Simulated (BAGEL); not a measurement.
# CH6FNSi (SMILES NC(F)[SiH3]), step by step

Wanted: the energy (HF/def2-SVP), then the energy (NEVPT2(2,2)/def2-SVP), then a single-point energy (CASPT2(2,2)/def2-SVP) of CH6FNSi. 

The results are computed with BAGEL 1.2.2.

## (1) The molecule

CH6FNSi: 10 atoms, total charge 0, spin state singlet. As SMILES, `NC(F)[SiH3]`. The N1–C2 distance was set to 3.930 Å, away from the relaxed value. At this shape a bond of the SMILES string is far longer than usual.

Bond lengths: C2–F3 1.424 Å, C2–Si4 1.905 Å, N1–H5 1.010 Å, N1–H6 1.011 Å, C2–H7 1.095 Å, Si4–H8 1.488 Å, Si4–H9 1.485 Å, Si4–H10 1.484 Å. Angles: F3–C2–Si4 107.5°, F3–C2–H7 104.9°, Si4–C2–H7 111.0°, C2–Si4–H8 108.0°, C2–Si4–H9 109.4°, C2–Si4–H10 110.0°, H8–Si4–H9 109.6°, H8–Si4–H10 110.0°, H9–Si4–H10 109.9°, H5–N1–H6 110.1°.

## (2) The energy at HF/def2-SVP (density fitting with svp-jkfit) (run 1)

input.json

```json
{ "bagel" : [

{
  "title" : "molecule",
  "basis" : "svp",
  "df_basis" : "svp-jkfit",
  "geometry" : [
    { "atom" : "N", "xyz" : [ -5.30253371,  4.22558257, -2.88530188 ] },
    { "atom" : "C", "xyz" : [  0.86077025,  0.90423395, -0.40685803 ] },
    { "atom" : "F", "xyz" : [  2.47516328,  0.07407726, -2.39296019 ] },
    { "atom" : "Si", "xyz" : [  0.08220309, -1.96569311,  1.62270782 ] },
    { "atom" : "H", "xyz" : [ -6.44638493,  3.06529073, -3.88043165 ] },
    { "atom" : "H", "xyz" : [ -4.97050883,  5.82674752, -3.87362864 ] },
    { "atom" : "H", "xyz" : [  1.98591318,  2.27938765,  0.65271140 ] },
    { "atom" : "H", "xyz" : [ -1.78068893, -3.53775628,  0.22223179 ] },
    { "atom" : "H", "xyz" : [ -1.04142807, -1.11267074,  4.04854925 ] },
    { "atom" : "H", "xyz" : [  2.40788903, -3.45045093,  2.11857196 ] }
  ]
},
{ "title" : "hf" },
{ "title" : "print", "file" : "orbitals.molden", "orbitals" : "true" }

]}
```

Run with:

```
$ BAGEL_NUM_THREADS=1 BAGEL input.json > input.out
```

The log of the run:

```text
* using 1 threads per process

  ===============================================================
  ===============================================================

  *** Geometry ***

  { "atom" : "N", "xyz" : [     -5.302534,      4.225583,     -2.885302 ] },
  { "atom" : "C", "xyz" : [      0.860770,      0.904234,     -0.406858 ] },
  { "atom" : "F", "xyz" : [      2.475163,      0.074077,     -2.392960 ] },
  { "atom" : "Si", "xyz" : [      0.082203,     -1.965693,      1.622708 ] },
  { "atom" : "H", "xyz" : [     -6.446385,      3.065291,     -3.880432 ] },
  { "atom" : "H", "xyz" : [     -4.970509,      5.826748,     -3.873629 ] },
  { "atom" : "H", "xyz" : [      1.985913,      2.279388,      0.652711 ] },
  { "atom" : "H", "xyz" : [     -1.780689,     -3.537756,      0.222232 ] },
  { "atom" : "H", "xyz" : [     -1.041428,     -1.112671,      4.048549 ] },
  { "atom" : "H", "xyz" : [      2.407889,     -3.450451,      2.118572 ] },

  Number of auxiliary basis functions:      465

  Since a DF basis is specified, we compute 2- and 3-index integrals:
    o Being stored without compression. Storage requirement is 0.030 GB

  Number of basis functions:       90
  Number of electrons      :       42

    * METHOD: MOLECULE                             0.19

  *** RHF ***

  === Nuclear Repulsion ===
   140.7198280907

      * DIIS with orbital gradients will be used.

  === RHF iteration (svp) ===
      0       -483.11421521          0.02421502           0.06
      1       -481.87524254          0.04775968           0.06
      2       -483.46548559          0.00849130           0.06
      3       -483.38728367          0.01788701           0.05
      4       -483.53483119          0.00987487           0.05
      5       -483.58536220          0.00339313           0.06
[... 18 lines of this table left out ...]
     24       -483.59208805          0.00000001           0.05
     25       -483.59208805          0.00000001           0.05
    * SCF iteration converged.

    * Permanent dipole moment:
           (    0.126058,    -0.068503,    -0.144876) a.u.

    * METHOD: HF                                   1.59

    * METHOD: PRINT                                0.01

  ===============================================================
```

It took 1.9 s on 1 thread of Arm Neoverse V2, shared host; peak memory 0.15 GiB.

## (3) A single-point energy at NEVPT2(2,2)/def2-SVP (density fitting with svp-jkfit) (run 2)

Edit input.json of step 2 so:

```diff
@@ -20,2 +20,4 @@
 { "title" : "hf" },
+{ "title" : "casscf", "nstate" : 1, "nact" : 2, "nclosed" : 20, "active" : [21, 22], "maxiter" : 200, "natocc" : "true" },
+{ "title" : "nevpt2", "nstate" : 1, "nact" : 2, "nclosed" : 20, "active" : [21, 22], "maxiter" : 200, "natocc" : "true", "ncore" : 8 },
 { "title" : "print", "file" : "orbitals.molden", "orbitals" : "true" }
```

Run with:

```
$ BAGEL_NUM_THREADS=1 BAGEL input.json > input.out
```

The log of the run:

```text
* using 1 threads per process

  ===============================================================
  ===============================================================

  *** Geometry ***

  { "atom" : "N", "xyz" : [     -5.302534,      4.225583,     -2.885302 ] },
  { "atom" : "C", "xyz" : [      0.860770,      0.904234,     -0.406858 ] },
  { "atom" : "F", "xyz" : [      2.475163,      0.074077,     -2.392960 ] },
[... 6 lines of this table left out ...]
  { "atom" : "H", "xyz" : [      2.407889,     -3.450451,      2.118572 ] },

  Number of auxiliary basis functions:      465

  Since a DF basis is specified, we compute 2- and 3-index integrals:
    o Being stored without compression. Storage requirement is 0.030 GB

[... 18 lines left out ...]
    * SCF iteration converged.
[... 1 line left out ...]
    * Permanent dipole moment:
[... 27 lines left out ...]
    * Second-order optimization converged. *
[... 1 line left out ...]
     guess   0:   closed 1.                   open ..

  === FCI iteration ===

      0  0      -483.56805062     1.20e-01      0.00
      1  0      -483.79432684     5.15e-03      0.00
      2  0 *    -483.79454805     2.36e-16      0.00

     * ci vector, state   0, <S^2> = 0.0000
       2.     0.7269404688
       .2    -0.6867004841

    * METHOD: CASSCF                               2.62

    * freezing 8 orbitals

  === DF-NEVPT2 calculation ===

    * 3-index integral transformation done
    * assembly done

      NEVPT2 correlation energy:   -0.5493283033      0.19

          (+0)     -0.4525102140
          (+0)'    -0.0139267515
          (+1)     -0.0210421795
          (+1)'    -0.0000000000
          (+2)     -0.0000092531
          (-1)     -0.0618226656
          (-1)'     0.0000000000
          (-2)     -0.0000172395

      NEVPT2 total energy:       -484.3438763552

    * METHOD: NEVPT2                               0.31

    * METHOD: PRINT                                0.01

  ===============================================================
```

It took 5.1 s on 1 thread of Arm Neoverse V2, shared host; peak memory 0.15 GiB.

## (4) The energy at CASPT2(2,2)/def2-SVP (density fitting with svp-jkfit) (run 3)

Edit input.json of step 3 so:

```diff
@@ -6,2 +6,3 @@
   "df_basis" : "svp-jkfit",
+  "angstrom" : "false",
   "geometry" : [
@@ -21,4 +22,4 @@
 { "title" : "casscf", "nstate" : 1, "nact" : 2, "nclosed" : 20, "active" : [21, 22], "maxiter" : 200, "natocc" : "true" },
-{ "title" : "nevpt2", "nstate" : 1, "nact" : 2, "nclosed" : 20, "active" : [21, 22], "maxiter" : 200, "natocc" : "true", "ncore" : 8 },
-{ "title" : "print", "file" : "orbitals.molden", "orbitals" : "true" }
+{ "title" : "print", "file" : "orbitals.molden", "orbitals" : "true" },
+{ "title" : "smith", "method" : "caspt2", "ms" : "true", "xms" : "true", "sssr" : "true", "shift" : 0.2, "shift_imag" : "true", "ncore" : 8 }
```

Run with:

```
$ BAGEL_NUM_THREADS=1 BAGEL input.json > input.out
```

The log of the run:

```text
* using 1 threads per process

  ===============================================================
  ===============================================================

  *** Geometry ***

  { "atom" : "N", "xyz" : [     -5.302534,      4.225583,     -2.885302 ] },
  { "atom" : "C", "xyz" : [      0.860770,      0.904234,     -0.406858 ] },
  { "atom" : "F", "xyz" : [      2.475163,      0.074077,     -2.392960 ] },
[... 6 lines of this table left out ...]
  { "atom" : "H", "xyz" : [      2.407889,     -3.450451,      2.118572 ] },

  Number of auxiliary basis functions:      465

  Since a DF basis is specified, we compute 2- and 3-index integrals:
    o Being stored without compression. Storage requirement is 0.030 GB

[... 18 lines left out ...]
    * SCF iteration converged.
[... 1 line left out ...]
    * Permanent dipole moment:
[... 27 lines left out ...]
    * Second-order optimization converged. *
[... 9 lines left out ...]
     * ci vector, state   0, <S^2> = 0.0000
[... 16 lines left out ...]
    * Zeroth order energy : state  0       -0.3150807277
[... 4 lines left out ...]
       #      aibj      arbs      arbi      airj      risj      airs      arst      rist         Etot      error   time
[... 2 lines left out ...]
       0  -0.45082  -0.00002  -0.06804  -0.02350  -0.00001  -0.01368   0.00000   0.00000   -0.5560795  0.0005158   0.10
       1  -0.45083  -0.00002  -0.06811  -0.02351  -0.00002  -0.01376  -0.00000  -0.00000   -0.5562480  0.0000523   0.09
       2  -0.45083  -0.00002  -0.06811  -0.02351  -0.00002  -0.01376  -0.00000  -0.00000   -0.5562500  0.0000056   0.09
       3  -0.45083  -0.00002  -0.06811  -0.02351  -0.00002  -0.01376  -0.00000  -0.00000   -0.5562500  0.0000008   0.09

      ------------------------------------------------------------------------------------------------------------------

    * CASPT2 energy : state  0     -484.3533804914
        w/o shift correction       -484.3507980589
        reference weight              0.8547470510

    * METHOD: SMITH                                0.60

  ===============================================================
```

It took 5.4 s on 1 thread of Arm Neoverse V2, shared host; peak memory 0.21 GiB.

## (5) Summary of results

| quantity | value |
| --- | --- |
| run 1, HF/def2-SVP: total energy | -483.59209 Eh |
| run 1, HF/def2-SVP: dipole moment | 0.52 D |
| run 1, HF/def2-SVP: HOMO energy | -6.62 eV |
| run 1, HF/def2-SVP: LUMO energy | -2.25 eV |
| run 1, HF/def2-SVP: HOMO–LUMO gap | 4.36 eV |
| run 2, NEVPT2(2,2)/def2-SVP: total energy | -484.34388 Eh |
| run 3, CASPT2(2,2)/def2-SVP: total energy | -484.35338 Eh |

One bond (run 1, HF/def2-SVP) is far stretched, which a spin-restricted single reference describes badly; a broken-symmetry solution may lie lower.
